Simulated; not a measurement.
# TiMo: a trial structure relaxed, part 2 of 4

Where does TiMo go from the start given, hexagonal BN type (P6_3/mmc, No. 194)?

DFT PBE, scalar-relativistic, plane waves, PAW.

**3. Rough relaxation on the coarse mesh**

Input file input.yaml:

```yaml
crystal:
  lattice:
    - [3.1791927307, 0.0, 0.0]
    - [-1.5895963654, 2.7532616684, 0.0]
    - [0.0, 0.0, 8.4573916845]
  atoms:
    - { symbol: Ti, position: [0.3333333333, 0.6666666667, 0.25] }
    - { symbol: Ti, position: [0.6666666667, 0.3333333333, 0.75] }
    - { symbol: Mo, position: [0.3333333333, 0.6666666667, 0.75] }
    - { symbol: Mo, position: [0.6666666667, 0.3333333333, 0.25] }
basis:
  ecutwfc: 420
kpoints:
  mp_grid: { grid: [6, 6, 2] }
hamiltonian:
  xc: pbe
scf:
  occupations: { method: gaussian, width: 0.1 }
  lower_state_search: "off"
output:
  forces: true
  stress: true
  eigenvalues: true
relax:
  adjacent_minimum: "off"
  f_tol: 0.04
  max_steps: 70
  cell: { stress_tol: 0.4 }
```

Command:

```
$ dft run input.yaml --threads 1 --pin off --max-ram 2560MiB --backend cpu --events-out ev --progress --plain --runs-dir out
```

Log:

```text
Warning: RAYON_NUM_THREADS=1 ignored (pool sized by the plan → 1); use --threads N
Engine: dft, x86_64-unknown-linux-gnu
Pseudopotentials: kind: paw
Pseudopotential: Ti, paw, valence charge 12, recommended cutoff 420 eV (normal), Ti.paw
Pseudopotential: Mo, paw, valence charge 14, recommended cutoff 420 eV (normal), Mo.paw
Functional definition: PBE
  parameter kappa = 0.804
  parameter beta = 0.06672455060314922
  exchange = pbe_x(kappa = kappa, mu = beta*pi^2/3)
  correlation = pbe_c(beta = beta)
Crystal: 4 atoms, lattice volume = 74.029 Å³
Basis set: ecut = 420 eV, 1445 PW (Γ), exchange–correlation on 48×48×120 points (8 copies of the dense FFT grid, shifted against one another)
Bands: 32, of which v1, the nominal top of the filled ones, is band 26 counted from 1 (25 counted from 0)
Symmetry: 24 space group operations
Space group: P63/mmc (ITA 194), of the structure as read, at distance tolerance 4.2e-5 Å
k-points: 14 of 72
Non-local potential: Ti, projectors of the file, l = 0: 3, l = 1: 2, l = 2: 3, l = 3: 1
Non-local potential: Mo, projectors of the file, l = 0: 3, l = 1: 2, l = 2: 2, l = 3: 1
PAW form: soft (Blöchl's): semilocal exchange-correlation on the pseudo side does not see the compensation charge
PAW one-centre angular grid: Ti, 590 points (default); XC on 64 Gauss nodes
PAW one-centre angular grid: Mo, 590 points (default); XC on 64 Gauss nodes
Initial density: superposition of atomic densities (neutral atoms: chi_scale 0, normalization atom), corrected by the library's trained network
Initial wavefunctions: pseudopotential atomic-orbital guess
Functional: x = pbe(κ = 0.804, μ = 0.2195149727645171), c = pbe(β = 0.06672455060314922)
SCF iter   1: F=—  HF=-14888.081679 eV  |F-HF|=—  |Δ(HF+E_count)|=         —  Δρ=3.85e-2  dr2=1.38e0  ethr=1.77e-3  ⟨swp⟩=6.2  Hψ=1948  notcnv=0
preconditioner: auto → LDOS  [metal: Δε(μ)=0.055 eV  Ē_g=5.033 eV  σ=0.100 eV  W_gap=0.30  n_scr=24 (ndim 8)  ℏωp=19.3 eV  f_vac=0.071  D(μ)=7.34/eV (n_scr^D=94)  β→1.0]
SCF iter   2: F=—  HF=-14887.762324 eV  |F-HF|=—  |Δ(HF+E_count)|=   3.19e-1  Δρ=2.34e-2  dr2=2.52e-1  ethr=1.77e-3  ⟨swp⟩=2.1  Hψ=765  notcnv=0  defer=20
SCF iter   3: F=—  HF=-14887.802676 eV  |F-HF|=—  |Δ(HF+E_count)|=   4.04e-2  Δρ=1.01e-2  dr2=4.98e-2  ethr=4.84e-4  ⟨swp⟩=2.8  Hψ=875  notcnv=0  defer=20
SCF iter   4: F=—  HF=-14887.803420 eV  |F-HF|=—  |Δ(HF+E_count)|=   7.44e-4  Δρ=4.27e-3  dr2=1.07e-2  ethr=9.57e-5  ⟨swp⟩=2.8  Hψ=823  notcnv=0  defer=20
SCF iter   5: F=—  HF=-14887.803707 eV  |F-HF|=—  |Δ(HF+E_count)|=   2.87e-4  Δρ=8.62e-4  dr2=2.76e-4  ethr=2.06e-5  ⟨swp⟩=2.1  Hψ=607  notcnv=0  defer=20
SCF iter   6: F=—  HF=-14887.803802 eV  |F-HF|=—  |Δ(HF+E_count)|=   9.54e-5  Δρ=3.69e-4  dr2=7.27e-5  ethr=5.31e-7  ⟨swp⟩=2.6  Hψ=757  notcnv=0  defer=20
SCF iter   7: F=—  HF=-14887.803869 eV  |F-HF|=—  |Δ(HF+E_count)|=   6.71e-5  Δρ=1.37e-4  dr2=9.94e-6  ethr=1.40e-7  ⟨swp⟩=2.0  Hψ=562  notcnv=0  defer=20
SCF iter   8: F=—  HF=-14887.803871 eV  |F-HF|=—  |Δ(HF+E_count)|=   1.86e-6  Δρ=4.14e-5  dr2=8.43e-7  ethr=1.91e-8  ⟨swp⟩=2.0  Hψ=567  notcnv=0  defer=20
SCF iter   9: F=—  HF=-14887.803872 eV  |F-HF|=—  |Δ(HF+E_count)|=   2.50e-7  Δρ=1.59e-5  dr2=1.40e-7  ethr=1.62e-9  ⟨swp⟩=2.0  Hψ=561  notcnv=0  defer=20
SCF iter  10: F=-14887.803872 eV  HF=-14887.803872 eV  |F-HF|=1.87e-9  |Δ(HF+E_count)|=   2.75e-8  Δρ=3.29e-6  dr2=5.23e-9  ethr=1.92e-10  ⟨swp⟩=8.7  Hψ=1665  notcnv=0
SCF 1 converged in 10 iterations: F = -14887.803872 eV  dr2 = 5.23e-9
relax step   1: F+E_penalty+E_count = -14887.80387161 eV  Δ(F+E_penalty+E_count) = +0.000e0 eV  max|allowed force component| = 6.199e-16 eV/Å  Δτ_max = 0.0000 Å  P = +97.737 GPa  Ω = 74.029 Å³  (10 SCF iters, dr2 threshold 1.00e-7 eV, accepted)
Crystal: 4 atoms, lattice volume = 81.033 Å³
Basis set: ecut = 420 eV, 1613 PW (Γ), exchange–correlation on 48×48×120 points (8 copies of the dense FFT grid, shifted against one another)
Initial density: handed on by an earlier stage of this run
Initial wavefunctions: those handed on with the density
SCF iter   1: F=—  HF=-14893.644038 eV  |F-HF|=—  |Δ(HF+E_count)|=         —  Δρ=3.77e-2  dr2=1.90e0  ethr=3.10e-3  ⟨swp⟩=8.1  Hψ=2027  notcnv=0
preconditioner: auto → LDOS  [metal: Δε(μ)=0.038 eV  Ē_g=4.373 eV  σ=0.100 eV  W_gap=0.21  n_scr=24 (ndim 8)  ℏωp=18.4 eV  f_vac=0.045  D(μ)=5.07/eV (n_scr^D=50)  β→1.0]
SCF iter   2: F=—  HF=-14893.250709 eV  |F-HF|=—  |Δ(HF+E_count)|=   3.93e-1  Δρ=1.64e-2  dr2=1.16e-1  ethr=3.10e-3  ⟨swp⟩=2.6  Hψ=793  notcnv=0  defer=18
SCF iter   3: F=—  HF=-14893.271153 eV  |F-HF|=—  |Δ(HF+E_count)|=   2.04e-2  Δρ=7.48e-3  dr2=5.41e-2  ethr=2.23e-4  ⟨swp⟩=2.1  Hψ=857  notcnv=0  defer=18
SCF iter   4: F=—  HF=-14893.265064 eV  |F-HF|=—  |Δ(HF+E_count)|=   6.09e-3  Δρ=2.99e-3  dr2=8.79e-3  ethr=1.04e-4  ⟨swp⟩=2.0  Hψ=520  notcnv=0  defer=18
SCF iter   5: F=—  HF=-14893.263244 eV  |F-HF|=—  |Δ(HF+E_count)|=   1.82e-3  Δρ=4.47e-4  dr2=1.87e-4  ethr=1.69e-5  ⟨swp⟩=2.0  Hψ=550  notcnv=0  defer=18
SCF iter   6: F=—  HF=-14893.263349 eV  |F-HF|=—  |Δ(HF+E_count)|=   1.05e-4  Δρ=1.24e-4  dr2=5.34e-6  ethr=3.60e-7  ⟨swp⟩=2.0  Hψ=662  notcnv=0  defer=18
SCF iter   7: F=—  HF=-14893.263350 eV  |F-HF|=—  |Δ(HF+E_count)|=   1.57e-6  Δρ=4.02e-5  dr2=6.25e-7  ethr=1.03e-8  ⟨swp⟩=2.2  Hψ=599  notcnv=0  defer=18
SCF iter   8: F=-14893.263350 eV  HF=-14893.263350 eV  |F-HF|=1.53e-8  |Δ(HF+E_count)|=   3.44e-8  Δρ=1.41e-5  dr2=3.95e-8  ethr=7.69e-10  ⟨swp⟩=8.2  Hψ=2042  notcnv=0
SCF 2 converged in 8 iterations: F = -14893.263350 eV  dr2 = 3.95e-8
relax step   2: F+E_penalty+E_count = -14893.26335046 eV  Δ(F+E_penalty+E_count) = -5.459e0 eV  max|allowed force component| = 8.974e-16 eV/Å  Δτ_max = 0.0000 Å  P = +54.996 GPa  Ω = 81.033 Å³  energy of the carried Pulay correction = -6.313e-3 eV  (8 SCF iters, dr2 threshold 4.00e-7 eV, accepted)
Crystal: 4 atoms, lattice volume = 86.604 Å³
Basis set: ecut = 420 eV, 1653 PW (Γ), exchange–correlation on 48×48×120 points (8 copies of the dense FFT grid, shifted against one another)
iter 1 solved again at ethr=2.13e-3 eV; its pass at ethr=3.10e-3 eV (dr2=1.11e0 eV) is discarded
SCF iter   1: F=—  HF=-14896.880729 eV  |F-HF|=—  |Δ(HF+E_count)|=         —  Δρ=2.81e-2  dr2=1.11e0  ethr=2.13e-3  ⟨swp⟩=1.0  Hψ=2658  notcnv=0
preconditioner: auto → LDOS  [metal: Δε(μ)=0.013 eV  Ē_g=3.771 eV  σ=0.100 eV  W_gap=0.08  n_scr=24 (ndim 8)  ℏωp=17.8 eV  f_vac=0.021  D(μ)=9.33/eV (n_scr^D=136)  β→1.0]
SCF iter   2: F=—  HF=-14896.660513 eV  |F-HF|=—  |Δ(HF+E_count)|=   2.20e-1  Δρ=1.28e-2  dr2=9.24e-2  ethr=2.13e-3  ⟨swp⟩=3.1  Hψ=702  notcnv=0
SCF iter   3: F=—  HF=-14896.696548 eV  |F-HF|=—  |Δ(HF+E_count)|=   3.60e-2  Δρ=8.46e-3  dr2=7.79e-2  ethr=1.78e-4  ⟨swp⟩=2.0  Hψ=878  notcnv=0  defer=14
SCF iter   4: F=—  HF=-14896.683484 eV  |F-HF|=—  |Δ(HF+E_count)|=   1.31e-2  Δρ=2.41e-3  dr2=4.54e-3  ethr=1.50e-4  ⟨swp⟩=1.9  Hψ=592  notcnv=0  defer=18
SCF iter   5: F=—  HF=-14896.683889 eV  |F-HF|=—  |Δ(HF+E_count)|=   4.05e-4  Δρ=7.32e-4  dr2=4.42e-4  ethr=8.73e-6  ⟨swp⟩=2.1  Hψ=577  notcnv=0  defer=18
SCF iter   6: F=—  HF=-14896.684000 eV  |F-HF|=—  |Δ(HF+E_count)|=   1.11e-4  Δρ=2.40e-4  dr2=3.51e-5  ethr=8.49e-7  ⟨swp⟩=2.0  Hψ=557  notcnv=0  defer=18
SCF iter   7: F=—  HF=-14896.684187 eV  |F-HF|=—  |Δ(HF+E_count)|=   1.87e-4  Δρ=6.62e-5  dr2=2.36e-6  ethr=6.75e-8  ⟨swp⟩=2.0  Hψ=570  notcnv=0  defer=18
SCF iter   8: F=-14896.684188 eV  HF=-14896.684187 eV  |F-HF|=3.65e-8  |Δ(HF+E_count)|=   4.98e-7  Δρ=2.96e-5  dr2=3.41e-7  ethr=7.69e-10  ⟨swp⟩=8.5  Hψ=2163  notcnv=0
SCF 3 converged in 8 iterations: F = -14896.684188 eV  dr2 = 3.41e-7
relax step   3: F+E_penalty+E_count = -14896.68418753 eV  Δ(F+E_penalty+E_count) = -3.421e0 eV  max|allowed force component| = 3.793e-16 eV/Å  Δτ_max = 0.0000 Å  P = +30.270 GPa  Ω = 86.604 Å³  energy of the carried Pulay correction = -1.139e-2 eV  (8 SCF iters, dr2 threshold 4.00e-7 eV, accepted)
[... from here on, the SCF cycles and remarks between the steps are left out ...]
relax step   4: F+E_penalty+E_count = -14899.02785622 eV  Δ(F+E_penalty+E_count) = -2.344e0 eV  max|allowed force component| = 4.348e-16 eV/Å  Δτ_max = 0.0000 Å  P = +13.909 GPa  Ω = 89.971 Å³  energy of the carried Pulay correction = -1.501e-2 eV  (8 SCF iters, dr2 threshold 4.00e-7 eV, accepted)
relax step   5: F+E_penalty+E_count = -14900.20417961 eV  Δ(F+E_penalty+E_count) = -1.176e0 eV  max|allowed force component| = 4.441e-16 eV/Å  Δτ_max = 0.0000 Å  P = +5.198 GPa  Ω = 90.122 Å³  energy of the carried Pulay correction = -1.614e-2 eV  (8 SCF iters, dr2 threshold 4.00e-7 eV, accepted)
relax step   6: F+E_penalty+E_count = -14901.00450644 eV  Δ(F+E_penalty+E_count) = -8.003e-1 eV  max|allowed force component| = 2.313e-16 eV/Å  Δτ_max = 0.0000 Å  P = +1.574 GPa  Ω = 87.964 Å³  energy of the carried Pulay correction = -1.547e-2 eV  (7 SCF iters, dr2 threshold 4.00e-7 eV, accepted)
relax step   7: F+E_penalty+E_count = -14901.75406184 eV  Δ(F+E_penalty+E_count) = -7.496e-1 eV  max|allowed force component| = 1.119e-15 eV/Å  Δτ_max = 0.0000 Å  P = +0.627 GPa  Ω = 84.822 Å³  energy of the carried Pulay correction = -1.394e-2 eV  (7 SCF iters, dr2 threshold 4.00e-7 eV, accepted)
relax step   8: F+E_penalty+E_count = -14902.60305239 eV  Δ(F+E_penalty+E_count) = -8.490e-1 eV  max|allowed force component| = 7.772e-16 eV/Å  Δτ_max = 0.0000 Å  P = +1.276 GPa  Ω = 81.232 Å³  energy of the carried Pulay correction = -1.192e-2 eV  (7 SCF iters, dr2 threshold 4.00e-7 eV, accepted)
relax step   9: F+E_penalty+E_count = -14903.45574520 eV  Δ(F+E_penalty+E_count) = -8.527e-1 eV  max|allowed force component| = 6.106e-16 eV/Å  Δτ_max = 0.0000 Å  P = +2.514 GPa  Ω = 77.498 Å³  energy of the carried Pulay correction = -9.645e-3 eV  (7 SCF iters, dr2 threshold 4.00e-7 eV, accepted)
relax step  10: F+E_penalty+E_count = -14903.94681102 eV  Δ(F+E_penalty+E_count) = -4.911e-1 eV  max|allowed force component| = 4.071e-16 eV/Å  Δτ_max = 0.0000 Å  P = +5.057 GPa  Ω = 73.941 Å³  energy of the carried Pulay correction = -7.393e-3 eV  (7 SCF iters, dr2 threshold 4.00e-7 eV, accepted)
relax step  11: F+E_penalty+E_count = -14903.99442495 eV  Δ(F+E_penalty+E_count) = -4.761e-2 eV  max|allowed force component| = 6.476e-16 eV/Å  Δτ_max = 0.0000 Å  P = +4.767 GPa  Ω = 73.282 Å³  energy of the carried Pulay correction = -7.148e-3 eV  (7 SCF iters, dr2 threshold 4.00e-7 eV, accepted)
relax step  12: F+E_penalty+E_count = -14904.01992323 eV  Δ(F+E_penalty+E_count) = -2.550e-2 eV  max|allowed force component| = 9.252e-16 eV/Å  Δτ_max = 0.0000 Å  P = -0.784 GPa  Ω = 75.560 Å³  energy of the carried Pulay correction = -9.170e-3 eV  (6 SCF iters, dr2 threshold 4.00e-7 eV, accepted)
relax step  13: F+E_penalty+E_count = -14904.02101411 eV  Δ(F+E_penalty+E_count) = -1.091e-3 eV  max|allowed force component| = 8.882e-16 eV/Å  Δτ_max = 0.0000 Å  P = +0.018 GPa  Ω = 75.246 Å³  energy of the carried Pulay correction = -8.883e-3 eV  (6 SCF iters, dr2 threshold 4.00e-7 eV, accepted)
relax step  14: F+E_penalty+E_count = -14904.72283615 eV  Δ(F+E_penalty+E_count) = -7.018e-1 eV  max|allowed force component| = 7.401e-16 eV/Å  Δτ_max = 0.0000 Å  P = +10.845 GPa  Ω = 75.246 Å³  stress off target by 1.59e1 GPa  SCF on the basis re-selected at this cell (its energy is not comparable with the rows above)  (8 SCF iters)
relax step  15: F+E_penalty+E_count = -14905.03731048 eV  Δ(F+E_penalty+E_count) = -3.145e-1 eV  max|allowed force component| = 3.331e-16 eV/Å  Δτ_max = 0.0000 Å  P = +5.469 GPa  Ω = 79.004 Å³  energy of the carried Pulay correction = -8.387e-4 eV  (7 SCF iters, dr2 threshold 4.00e-7 eV, accepted)
relax step  16: F+E_penalty+E_count = -14905.19369209 eV  Δ(F+E_penalty+E_count) = -1.564e-1 eV  max|allowed force component| = 3.377e-16 eV/Å  Δτ_max = 0.0000 Å  P = +1.362 GPa  Ω = 83.105 Å³  energy of the carried Pulay correction = -2.342e-3 eV  (7 SCF iters, dr2 threshold 4.00e-7 eV, accepted)
relax step  17: F+E_penalty+E_count = -14905.19879622 eV  Δ(F+E_penalty+E_count) = -5.104e-3 eV  max|allowed force component| = 3.701e-16 eV/Å  Δτ_max = 0.0000 Å  P = +0.092 GPa  Ω = 84.359 Å³  energy of the carried Pulay correction = -2.872e-3 eV  (6 SCF iters, dr2 threshold 4.00e-7 eV, accepted)
iter 1 solved again at ethr=1.02e-7 eV; its pass at ethr=3.10e-3 eV (dr2=5.30e-5 eV) is discarded
SCF iter   1: F=—  HF=-14905.200730 eV  |F-HF|=—  |Δ(HF+E_count)|=         —  Δρ=3.69e-4  dr2=4.76e-6  ethr=1.02e-7  ⟨swp⟩=3.6  Hψ=2838  notcnv=0
preconditioner: auto → Kerker (q_TF=auto, 2.517 Å⁻¹)  [metal: Δε(μ)=0.015 eV  Ē_g=2.820 eV  σ=0.100 eV  W_gap=0.09  n_scr=22 (ndim 8)  ℏωp=18.1 eV  f_vac=0.001  D(μ)=12.59/eV (n_scr^D=224)]
SCF iter   2: F=—  HF=-14905.201269 eV  |F-HF|=—  |Δ(HF+E_count)|=   5.39e-4  Δρ=1.89e-4  dr2=1.51e-6  ethr=9.15e-9  ⟨swp⟩=2.2  Hψ=648  notcnv=0
SCF iter   3: F=—  HF=-14905.201444 eV  |F-HF|=—  |Δ(HF+E_count)|=   1.75e-4  Δρ=1.53e-5  dr2=5.38e-8  ethr=2.90e-9  ⟨swp⟩=2.2  Hψ=648  notcnv=0
SCF iter   4: F=—  HF=-14905.201445 eV  |F-HF|=—  |Δ(HF+E_count)|=   8.12e-7  Δρ=3.23e-6  dr2=1.31e-8  ethr=1.03e-10  ⟨swp⟩=2.4  Hψ=691  notcnv=0
iter 5 did not close the SCF: its close was put off for the readings that it lacked (scf_convergence_deferred on its scf_iter line)
SCF iter   5: F=-14905.201445 eV  HF=-14905.201445 eV  |F-HF|=2.87e-10  |Δ(HF+E_count)|=   1.78e-9  Δρ=9.32e-7  dr2=1.27e-9  ethr=2.53e-11  ⟨swp⟩=2.0  Hψ=559  notcnv=0
SCF iter   6: F=-14905.201445 eV  HF=-14905.201445 eV  |F-HF|=6.37e-11  |Δ(HF+E_count)|=  5.20e-10  Δρ=5.35e-7  dr2=3.43e-10  ethr=2.44e-12  ⟨swp⟩=2.3  Hψ=1422  notcnv=0
SCF 18 converged in 6 iterations: F = -14905.201445 eV  dr2 = 3.43e-10
relax step  18: F+E_penalty+E_count = -14905.20144480 eV  Δ(F+E_penalty+E_count) = -2.649e-3 eV  max|allowed force component| = 4.487e-16 eV/Å  Δτ_max = 0.0000 Å  P = +0.117 GPa  Ω = 84.359 Å³  stress off target by 1.71e-1 GPa  SCF on the basis re-selected at this cell (its energy is not comparable with the rows above)  (6 SCF iters)
basis re-selected at this cell: Δ(F+E_penalty+E_count) = -2.649e-3 eV, ΔP = +0.025 GPa vs the last step (what re-selecting the basis moved, of the pressure what is left beyond the Pulay correction that the steps carried, after the strain that the cell walked since its last selection, with what the two solves' SCF thresholds leave and, on support functions, any second-order correction that the steps lacked; it is no measure of the basis error at this ecutwfc). This SCF's stress stands 1.71e-1 GPa from its target on what of the cell is left free (relax.cell.stress_tol is 4.00e-1 GPa) and its largest allowed force component is 4.49e-16 eV/Å (relax.f_tol is 4.00e-2 eV/Å): within both
SCF converged after 6 iterations
Free energy (F): -14905.201445 eV
Harris-Foulkes:  -14905.201445 eV  (|F-HF|=6.37e-11)
Internal energy: -14905.138494 eV  (E = F + TS)
E sigma→0 (E₀):  -14905.169969 eV
Entropy (-TS):   -0.062951 eV (-15.738 meV/atom)
Fermi energy:    11.751635 eV
--- Per-component energies (eV) ---
  E_band       = -675.189243
  E_kinetic    = 1432.827983
  E_local      = -4574.742201  (includes V_loc(G=0)·N_el)
  E_nonlocal   = 312.551724
  E_hartree    = 1743.903116
  E_xc         = -558.183343
  E_vxc        = -696.898585  (∫ρ·V_xc dr)
  E_paw        = -8502.341331  (= ΣΔE_a)
  E_vpaw       = -636.735479  (= ΣTr[D̂ρ^β])
  E_aug_tail   = 0.000334  (compensation charges beyond the density's cutoff)
  E_ewald      = -4759.154776
  E_smearing   = -0.062951  (= −TS)
  E_closure    = 0.000000  (closes the sum)
  Σ components = -14905.201445   (vs F -14905.201445, Δ=0.00e0)
--- Forces (eV/Å), atoms counted from 1 ---
  atom   1  Ti     0.00000000     0.00000000     0.00000000
  atom   2  Ti    -0.00000000    -0.00000000     0.00000000
  atom   3  Mo     0.00000000     0.00000000     0.00000000
  atom   4  Mo     0.00000000    -0.00000000     0.00000000
  max |Σ_I F_I| component: 1.85e-16 eV/Å
--- Stress (GPa, compression-positive) ---
        0.170874      -0.000000       0.000000
       -0.000000       0.170874       0.000000
        0.000000       0.000000       0.007902
  P = ⅓ Tr σ = 0.1166 GPa (1.166 kbar)
--- Band table (eV; the first three rows and the last of 14) ---
  k-point 0: bands = ["-48.1182", "-48.0940", "-44.2980", "-44.2871", "-22.5630", "-22.4699", "-22.4699", "-22.3665", "-22.3665", "-22.3153", "-20.5068", "-20.4983", "-20.4983", "-20.4411", "-20.4411", "-20.3853", "7.0598", "9.6955", "9.6955", "9.7258", "10.2947", "11.4298", "11.4298", "11.5115", "11.8090", "11.8090", "12.6956", "12.6956", "13.0704", "13.3542", "13.3542", "13.4611"]
  k-point 1: bands = ["-48.1048", "-48.1048", "-44.2955", "-44.2955", "-22.4170", "-22.4170", "-22.4170", "-22.4170", "-22.2676", "-22.2676", "-20.6525", "-20.6525", "-20.4720", "-20.4720", "-20.4720", "-20.4720", "8.6727", "8.6727", "10.8578", "10.8578", "10.8578", "10.8578", "11.2346", "11.2346", "12.1254", "12.1254", "12.1254", "12.1254", "13.2077", "13.2077", "13.2077", "13.2077"]
  k-point 2: bands = ["-48.1152", "-48.0939", "-44.3000", "-44.2904", "-22.5473", "-22.4844", "-22.4421", "-22.3761", "-22.3461", "-22.3285", "-20.5218", "-20.5014", "-20.4835", "-20.4684", "-20.4256", "-20.3941", "7.3914", "9.5377", "9.6569", "9.8651", "10.4144", "10.7921", "11.1416", "11.5117", "11.7494", "11.7648", "11.9324", "12.9116", "12.9330", "13.1596", "14.0584", "14.2583"]
  k-point 13: bands = ["-48.0980", "-48.0980", "-44.3073", "-44.3073", "-22.4931", "-22.4931", "-22.2929", "-22.2929", "-22.2355", "-22.2355", "-20.6726", "-20.6726", "-20.6153", "-20.6153", "-20.3816", "-20.3816", "9.6357", "9.6357", "10.3920", "10.3920", "10.3979", "10.3979", "10.9014", "10.9014", "11.7140", "11.7140", "12.1381", "12.1381", "13.5828", "13.5828", "13.9567", "13.9567"]
--- Relaxed structure (16 steps of the walk, 16 accepted, 2 SCFs on fresh bases) ---
  F+E_penalty+E_count = -14905.20144480 eV   max|allowed force component| = 4.487e-16 eV/Å   (the final SCF, on the basis selected at the relaxed cell)
  cell:  # Å, volume = 84.3588 Å³
    - [4.336900315341266, 3.937980509009745e-11, 0.0]
    - [-2.168450157704737, 3.7558658467465897, 0.0]
    - [0.0, 0.0, 5.178938027852054]
  atoms:
    - { symbol: Ti, position: [0.3333333333333333, 0.6666666666666666, 0.25] }
    - { symbol: Ti, position: [0.6666666666666667, 0.3333333333333333, 0.7499999999999999] }
    - { symbol: Mo, position: [0.3333333333333333, 0.6666666666666666, 0.7499999999999999] }
    - { symbol: Mo, position: [0.6666666666666667, 0.3333333333333333, 0.25] }
```

Run time: 41 s. Hardware: 1 thread of Intel Xeon Platinum 8375C at 2.90GHz (Ice Lake), shared host; peak memory 0.43 GiB.

Step by step:

| step | energy from step 1 (eV/cell) | largest force component (eV/Å) | pressure (GPa) | volume (Å³) |
| --- | --- | --- | --- | --- |
| 1 | 0.0000 | 0.0000 | 97.74 | 74.03 |
| 2 | -5.4595 | 0.0000 | 55.00 | 81.03 |
| 3 | -8.8803 | 0.0000 | 30.27 | 86.60 |
| 4 | -11.2240 | 0.0000 | 13.91 | 89.97 |
| 5 | -12.4003 | 0.0000 | 5.20 | 90.12 |
| 6 | -13.2006 | 0.0000 | 1.57 | 87.96 |
| 7 | -13.9502 | 0.0000 | 0.63 | 84.82 |
| 8 | -14.7992 | 0.0000 | 1.28 | 81.23 |
| 9 | -15.6519 | 0.0000 | 2.51 | 77.50 |
| 10 | -16.1429 | 0.0000 | 5.06 | 73.94 |
| 11 | -16.1906 | 0.0000 | 4.77 | 73.28 |
| 12 | -16.2161 | 0.0000 | -0.78 | 75.56 |
| 13 | -16.2171 | 0.0000 | 0.02 | 75.25 |
| 14 | -16.9190 | 0.0000 | 10.84 | 75.25 |
| 15 | -17.2334 | 0.0000 | 5.47 | 79.00 |
| 16 | -17.3898 | 0.0000 | 1.36 | 83.10 |
| 17 | -17.3949 | 0.0000 | 0.09 | 84.36 |
| 18 | -17.3976 | 0.0000 | 0.12 | 84.36 |

Step 1 is the start. Steps 14, 18 each repeat the geometry before them on a plane-wave basis chosen anew, so the energy can jump there without any move.

|  | before | after | change |
| --- | --- | --- | --- |
| a (Å) | 3.179 | 4.337 | +36.4 % |
| b (Å) | 3.179 | 4.337 | +36.4 % |
| c (Å) | 8.457 | 5.179 | -38.8 % |
| volume (Å³/atom) | 18.51 | 21.09 | +14.0 % |
| shortest distance (Å) | 1.836 | 2.504 | +36.4 % |
| space group (0.01 Å) | P6_3/mmc | P6_3/mmc | same |

The run keeps the 24 symmetry operations of the start, so it could not have lowered the symmetry.

[end of part 2 of 4]
